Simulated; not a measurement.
**Li4Zn2Sn2Se7S: a short molecular-dynamics run**

Aim: set Li4Zn2Sn2Se7S (a defect cell, 16 atoms, not relaxed) in motion for 20 steps of 1.5 fs under a Langevin thermostat at 900 K, and see how temperature, energy and positions respond.

Program: an electronic-structure code. Level of theory: DFT PBE, plane waves, PAW, scalar-relativistic, no spin polarisation. These are calculated values, not measurements.

## 1. The starting structure

The cell holds 16 atoms (Li4SSe7Sn2Zn2): a = 6.679 Å, b = 7.052 Å, c = 8.308 Å, α = 90.51°, β = 90.51°, γ = 90.57°.

As a file:

```
Li Zn Sn S Se
1.0
     6.67846   -0.03353   -0.02671
    -0.03527    7.05176   -0.03112
    -0.04051   -0.03681    8.30737
Li Zn Sn S Se
4 2 2 1 7
Direct
  0.38675 0.18096 0.40253
  0.86880 0.82806 0.85377
  0.38715 0.67309 0.12465
  0.85903 0.31425 0.60064
  0.35030 0.67831 0.62875
  0.85906 0.35001 0.10939
  0.87261 0.83517 0.37239
  0.38753 0.14816 0.86771
  0.49612 0.83190 0.36802
  0.00997 0.18236 0.88637
  0.46924 0.36887 0.61090
  0.02547 0.67105 0.10785
  0.50088 0.82693 0.84363
  0.96947 0.15906 0.36197
  0.99812 0.67532 0.59013
  0.50055 0.33341 0.07889
```

## 2. Dynamics

Input file input.yaml:

```yaml
crystal:
  lattice:
    - [6.678462, -0.033533, -0.026713]
    - [-0.035266, 7.051756, -0.031119]
    - [-0.040514, -0.036806, 8.30737]
  atoms:
    - { symbol: Li, position: [0.386754, 0.180964, 0.402533] }
    - { symbol: Li, position: [0.868802, 0.82806, 0.853773] }
    - { symbol: Li, position: [0.387148, 0.673086, 0.124653] }
    - { symbol: Li, position: [0.859026, 0.314249, 0.600635] }
    - { symbol: Zn, position: [0.350298, 0.678306, 0.628748] }
    - { symbol: Zn, position: [0.859055, 0.350006, 0.109388] }
    - { symbol: Sn, position: [0.872612, 0.835168, 0.37239] }
    - { symbol: Sn, position: [0.387529, 0.148155, 0.867707] }
    - { symbol: S, position: [0.496123, 0.831898, 0.368023] }
    - { symbol: Se, position: [0.009974, 0.182362, 0.88637] }
    - { symbol: Se, position: [0.469238, 0.368871, 0.6109] }
    - { symbol: Se, position: [0.025469, 0.671049, 0.107847] }
    - { symbol: Se, position: [0.500879, 0.826931, 0.843634] }
    - { symbol: Se, position: [0.969475, 0.159055, 0.361974] }
    - { symbol: Se, position: [0.998123, 0.675319, 0.590134] }
    - { symbol: Se, position: [0.500549, 0.333409, 0.078892] }
kpoints:
  mp_grid: { grid: [2, 2, 2] }
magnetization:
  spin_polarized: false
scf:
  occupations: { method: gaussian, width: 0.1 }
hamiltonian:
  pseudopotentials: { kind: paw }
  xc: pbe
basis:
  ecutwfc: 420
md:
  timestep: 1.5
  n_steps: 20
  ensemble: nvt_langevin
  temperature: 900.0
  initial_velocities: maxwell_boltzmann
  seed: 494144
```

On the command line:

```console
> dft run input.yaml --threads 2 --pin off --max-ram 2560MiB --backend cpu --events-out ev --progress --plain --runs-dir out
```

Log, cut to the lines that bear on the results:

```text
Warning: md: disabling space-group detection — thermal motion breaks the input geometry's symmetry, so no spatial operation reduces the k-mesh or symmetrises the density; time reversal is kept, so that k and −k are solved as one point where they differ and the mesh holds both, and exact [...]
Warning: RAYON_NUM_THREADS=2 ignored (pool sized by the plan → 2); use --threads N
[...]
Pseudopotentials: kind: paw
Pseudopotential: Li, paw, valence charge 3, recommended cutoff 420 eV (normal), Li.paw
Pseudopotential: Zn, paw, valence charge 12, recommended cutoff 420 eV (normal), Zn.paw
Pseudopotential: Sn, paw, valence charge 14, recommended cutoff 420 eV (normal), Sn.paw
Pseudopotential: S, paw, valence charge 6, recommended cutoff 420 eV (normal), S.paw
Pseudopotential: Se, paw, valence charge 16, recommended cutoff 420 eV (normal), Se.paw
Functional definition: PBE
[...]
Crystal: 16 atoms, lattice volume = 391.209 Å³
Basis set: ecut = 420 eV, 7641 PW (Γ), exchange–correlation on 90×96×120 points (8 copies of the dense FFT grid, shifted against one another)
Bands: 110, of which v1, the nominal top of the filled ones, is band 91 counted from 1 (90 counted from 0)
Symmetry: 1 space group operations
k-points: 8
[...]
SCF iter   1: F=—  HF=-58701.717058 eV  |F-HF|=—  |Δ(HF+E_count)|=         —  Δρ=6.94e-4  dr2=2.46e-3  ethr=1.77e-3  ⟨swp⟩=6.6  Hψ=3623  notcnv=0  defer=21
[...]
md step     0: t =     0.00 fs  T =   843.8 K  F+E_penalty+E_count = -58701.71705332 eV  E_kin = 1.745010 eV  (9 SCF iters)
[...]
md step     5: t =     7.50 fs  T =   983.0 K  F+E_penalty+E_count = -58701.95677973 eV  E_kin = 2.032978 eV  (6 SCF iters)
[...]
md step    10: t =    15.00 fs  T =  1116.2 K  F+E_penalty+E_count = -58702.37434419 eV  E_kin = 2.308481 eV  (8 SCF iters)
[...]
md step    15: t =    22.50 fs  T =  1128.6 K  F+E_penalty+E_count = -58702.66823291 eV  E_kin = 2.334080 eV  (6 SCF iters)
[...]
md step    19: t =    28.50 fs  T =  1246.6 K  F+E_penalty+E_count = -58702.74663092 eV  E_kin = 2.578213 eV  (6 SCF iters)
[...]
md step    20: t =    30.00 fs  T =  1303.4 K  F+E_penalty+E_count = -58702.73889557 eV  E_kin = 2.695683 eV  (8 SCF iters)
SCF converged after 8 iterations
Free energy (F): -58702.738896 eV
[...]
E sigma→0 (E₀):  -58702.738896 eV
Fermi energy:    5.644811 eV
[...]
--- Forces (eV/Å), atoms counted from 1 ---
  atom   1  Li     0.14201459    -0.00691832    -0.07523549
  atom   2  Li    -0.00037506     0.40703432    -0.59658472
  atom   3  Li    -0.33979855     0.02082677    -0.31729705
  atom   4  Li     0.41761608    -0.05734023    -0.20318570
  atom   5  Zn     1.13474704     0.43626364    -0.11542262
  atom   6  Zn     1.77522159    -0.05066652     0.76215233
  atom   7  Sn    -0.78265214     0.07299160     0.83519184
  atom   8  Sn    -0.82272645     0.68659302     0.41518655
[...]
--- MD trajectory: 20 steps, t = 0.0 → 30.0 fs ---
  final state: T = 1303.4 K   F+E_penalty+E_count = -58702.73889557 eV   E_kin = 2.695683 eV
```

Wall time 4 min (2 threads of Intel Xeon Platinum 8375C at 2.90GHz (Ice Lake), shared host); peak memory 1.2 GiB.

## 3. Frames and traces

Every step; energies are changes from step 0; msd is the mean square displacement from the start, the centre of mass held:

```
time (fs)  T (K)  potential energy change (meV/atom)  msd Li (Å²)  msd S (Å²)  msd Se (Å²)  msd Zn (Å²)
      0.0    844                                 0.0        0.000       0.000        0.000        0.000
      1.5    831                                -1.0        0.000       0.000        0.000        0.000
      3.0    847                                -2.8        0.002       0.002        0.000        0.000
      4.5    898                                -5.9        0.003       0.004        0.001        0.000
      6.0    933                               -10.1        0.006       0.006        0.001        0.001
      7.5    983                               -15.0        0.010       0.010        0.002        0.001
      9.0   1032                               -20.2        0.014       0.013        0.003        0.002
     10.5   1117                               -25.6        0.020       0.017        0.004        0.003
     12.0   1140                               -30.9        0.026       0.022        0.005        0.004
     13.5   1194                               -36.0        0.033       0.026        0.007        0.005
     15.0   1116                               -41.1        0.040       0.030        0.009        0.006
     16.5   1111                               -46.0        0.048       0.034        0.011        0.007
     18.0   1110                               -50.4        0.055       0.038        0.013        0.009
     19.5   1148                               -54.1        0.063       0.042        0.015        0.010
     21.0   1144                               -57.1        0.073       0.046        0.018        0.011
     22.5   1129                               -59.4        0.083       0.049        0.020        0.012
     24.0   1139                               -61.3        0.093       0.051        0.023        0.014
     25.5   1179                               -63.0        0.103       0.054        0.026        0.015
     27.0   1171                               -64.1        0.112       0.057        0.030        0.016
     28.5   1247                               -64.3        0.121       0.061        0.033        0.017
     30.0   1303                               -63.9        0.130       0.065        0.037        0.018
```

time (fs), T (K) and a bar:
```
      0.0        844 #
      1.5        831 
      3.0        847 #
      4.5        898 ####
      6.0        933 ######
      7.5        983 ##########
      9.0       1032 #############
     10.5       1117 ##################
     12.0       1140 ####################
     13.5       1194 #######################
     15.0       1116 ##################
     16.5       1111 ##################
     18.0       1110 ##################
     19.5       1148 ####################
     21.0       1144 ####################
     22.5       1129 ###################
     24.0       1139 ####################
     25.5       1179 ######################
     27.0       1171 ######################
     28.5       1247 ##########################
     30.0       1303 ##############################
```

Pair distribution over the second half of the run:

```
r (Å)  g Li–Se
 0.68     0.00
 0.84     0.00
 1.00     0.00
 1.16     0.00
 1.32     0.00
 1.48     0.00
 1.64     0.00
 1.80     0.00
 1.96     0.00
 2.12     0.00
 2.28     0.86
 2.44     3.43
 2.60     6.43
 2.76     3.05
 2.92     0.60
 3.08     0.07
 3.24     0.00
```

First peaks of g(r) (not always the tallest), and, where a minimum follows, the mean number of second-named atoms round a first-named one up to the next minimum:

```
 pair  peak (Å)  height  minimum (Å)  neighbours
Li–Se      2.60     6.4            -           -
```

## 4. Positions and forces

Extended XYZ, with forces in eV/Å:

```xyz
16
Lattice="6.678 -0.034 -0.027 -0.035 7.052 -0.031 -0.041 -0.037 8.307" Properties=species:S:1:pos:R:3:forces:R:3 pbc="T T T" time_fs=4.5 T=898 dE=-0.0946
Li    2.530    1.272    3.343   -0.371   -0.976   -1.260
Li    5.743    5.735    7.116    0.412    0.289   -0.018
Li    2.587    4.752    1.031    0.147    0.102    0.063
Li    5.658    2.197    4.952   -0.003    0.172    0.413
Zn    2.279    4.754    5.182    0.382    0.422   -1.296
Zn    5.713    2.426    0.853    0.815    0.116    0.406
Sn    5.795    5.836    3.038   -2.123   -0.249   -3.066
Sn    2.550    0.996    7.195   -1.745    0.583   -2.497
S     3.263    5.878    3.060    0.355   -0.311    0.286
Se   -0.008    1.268    7.350   -0.157   -0.601   -0.940
Se    3.070    2.553    5.060    0.860   -0.615    0.965
Se    0.145    4.727    0.873   -0.985   -0.264    0.540
Se    3.309    5.778    6.983    0.532   -0.862    0.835
Se    6.446    1.069    2.959    0.964    2.314   -0.256
Se    6.628    4.702    4.868    0.226   -1.788    2.858
Se    3.354    2.338    0.638    0.691    1.668    2.966
16
Lattice="6.678 -0.034 -0.027 -0.035 7.052 -0.031 -0.041 -0.037 8.307" Properties=species:S:1:pos:R:3:forces:R:3 pbc="T T T" time_fs=10.5 T=1117 dE=-0.4100
Li    2.478    1.272    3.306   -0.292   -0.784   -1.052
Li    5.766    5.685    7.215    0.339    0.439   -0.286
Li    2.651    4.794    1.082   -0.018    0.057    0.005
Li    5.602    2.223    4.962    0.105    0.069    0.273
Zn    2.265    4.760    5.165    0.739    0.479   -0.963
Zn    5.705    2.418    0.819    1.105    0.158    0.595
Sn    5.805    5.826    3.015   -1.886   -0.391   -2.291
Sn    2.548    0.990    7.194   -1.664    0.860   -1.850
S     3.264    5.919    3.121    0.370   -0.422    0.149
Se   -0.054    1.281    7.334    0.320   -0.775   -1.056
Se    3.049    2.537    5.074    0.782   -0.609    0.752
Se    0.142    4.724    0.880   -0.641   -0.405    0.650
Se    3.351    5.771    7.007    0.175   -0.808    0.587
Se    6.439    1.068    2.936    0.921    2.293   -0.107
Se    6.637    4.692    4.893   -0.227   -1.388    2.302
Se    3.398    2.354    0.664   -0.127    1.225    2.290
16
Lattice="6.678 -0.034 -0.027 -0.035 7.052 -0.031 -0.041 -0.037 8.307" Properties=species:S:1:pos:R:3:forces:R:3 pbc="T T T" time_fs=15.0 T=1116 dE=-0.6573
Li    2.424    1.251    3.250   -0.157   -0.516   -0.743
Li    5.788    5.683    7.266    0.282    0.517   -0.448
Li    2.709    4.827    1.128   -0.146    0.000   -0.087
Li    5.559    2.249    4.987    0.190   -0.015    0.155
Zn    2.256    4.761    5.148    1.004    0.506   -0.715
Zn    5.707    2.415    0.789    1.300    0.203    0.777
Sn    5.811    5.818    2.994   -1.604   -0.381   -1.658
Sn    2.542    0.986    7.188   -1.466    1.023   -1.260
S     3.279    5.945    3.153    0.295   -0.493    0.128
Se   -0.085    1.284    7.323    0.611   -0.905   -1.174
Se    3.031    2.519    5.094    0.689   -0.656    0.375
Se    0.133    4.719    0.885   -0.345   -0.472    0.684
Se    3.383    5.764    7.029   -0.104   -0.708    0.400
Se    6.435    1.076    2.921    0.842    2.099    0.012
Se    6.643    4.678    4.915   -0.569   -1.037    1.811
Se    3.435    2.372    0.688   -0.820    0.833    1.743
16
Lattice="6.678 -0.034 -0.027 -0.035 7.052 -0.031 -0.041 -0.037 8.307" Properties=species:S:1:pos:R:3:forces:R:3 pbc="T T T" time_fs=19.5 T=1148 dE=-0.8656
Li    2.384    1.219    3.179   -0.023   -0.274   -0.452
Li    5.819    5.702    7.298    0.198    0.559   -0.560
Li    2.758    4.828    1.166   -0.232   -0.003   -0.158
Li    5.525    2.274    5.020    0.256   -0.086    0.053
Zn    2.256    4.764    5.125    1.159    0.490   -0.504
Zn    5.711    2.416    0.767    1.520    0.222    0.887
Sn    5.811    5.814    2.972   -1.248   -0.355   -0.955
Sn    2.534    0.988    7.180   -1.250    1.009   -0.708
S     3.298    5.958    3.180    0.166   -0.535    0.081
Se   -0.112    1.282    7.313    0.818   -0.972   -1.236
Se    3.014    2.497    5.119    0.616   -0.628   -0.047
Se    0.121    4.715    0.892   -0.100   -0.527    0.663
Se    3.410    5.755    7.049   -0.323   -0.539    0.273
Se    6.434    1.091    2.907    0.748    1.806    0.122
Se    6.648    4.658    4.944   -0.833   -0.642    1.239
Se    3.469    2.386    0.717   -1.472    0.476    1.302
16
Lattice="6.678 -0.034 -0.027 -0.035 7.052 -0.031 -0.041 -0.037 8.307" Properties=species:S:1:pos:R:3:forces:R:3 pbc="T T T" time_fs=25.5 T=1179 dE=-1.0080
Li    2.352    1.181    3.078    0.108   -0.072   -0.183
Li    5.882    5.752    7.331    0.033    0.549   -0.669
Li    2.824    4.814    1.222   -0.318    0.004   -0.286
Li    5.489    2.276    5.079    0.330   -0.104   -0.083
Zn    2.262    4.760    5.091    1.195    0.483   -0.270
Zn    5.729    2.430    0.752    1.682    0.148    0.897
Sn    5.815    5.809    2.936   -0.909   -0.184    0.075
Sn    2.523    0.993    7.166   -0.976    0.840   -0.068
S     3.321    5.964    3.206    0.049   -0.519    0.053
Se   -0.143    1.277    7.297    1.003   -0.957   -1.174
Se    3.001    2.471    5.147    0.570   -0.520   -0.524
Se    0.103    4.715    0.910    0.261   -0.621    0.428
Se    3.439    5.743    7.072   -0.507   -0.293    0.168
Se    6.434    1.120    2.888    0.630    1.328    0.259
Se    6.651    4.632    4.990   -1.024   -0.165    0.530
Se    3.512    2.405    0.756   -2.127    0.085    0.846
16
Lattice="6.678 -0.034 -0.027 -0.035 7.052 -0.031 -0.041 -0.037 8.307" Properties=species:S:1:pos:R:3:forces:R:3 pbc="T T T" time_fs=30.0 T=1303 dE=-1.0218
Li    2.347    1.165    3.012    0.142   -0.007   -0.075
Li    5.918    5.808    7.329    0.000    0.407   -0.597
Li    2.855    4.809    1.248   -0.340    0.021   -0.317
Li    5.448    2.256    5.132    0.418   -0.057   -0.203
Zn    2.268    4.755    5.065    1.135    0.436   -0.115
Zn    5.750    2.447    0.754    1.775   -0.051    0.762
Sn    5.817    5.805    2.907   -0.783    0.073    0.835
Sn    2.516    0.997    7.156   -0.823    0.687    0.415
S     3.336    5.969    3.230   -0.023   -0.504   -0.025
Se   -0.161    1.273    7.277    1.059   -0.822   -0.941
Se    2.990    2.443    5.163    0.544   -0.287   -0.835
Se    0.085    4.711    0.931    0.524   -0.590   -0.008
Se    3.457    5.738    7.090   -0.618   -0.174    0.103
Se    6.434    1.145    2.880    0.574    0.950    0.338
Se    6.648    4.617    5.024   -1.036    0.076    0.126
Se    3.546    2.418    0.789   -2.548   -0.157    0.538
```

## 5. Summary of results

```
                             quantity                                     value
                               length                        20 steps of 1.5 fs
     temperature, first and last step                            844 and 1303 K
             temperature, second half          mean 1163 K, from 1110 to 1303 K
        potential energy, second half               -57 meV/atom from the start
mean square displacement, second half  Li 0.084, S 0.048, Se 0.021, Zn 0.012 Å²
```

Against a set 900 K the second half averages 1163 K, going from 1116 to 1303 K over that half; the potential energy of that half lies 57 meV/atom under the start, so the atoms have moved to lower-lying arrangements, and the energy set free heats the cell. The farthest move is 0.40 Å, against a mean nearest distance of 2.3 Å at the start: no atom has changed site so far. 30 fs on 16 atoms is far too short and small for converged averages. The k-mesh is coarse.
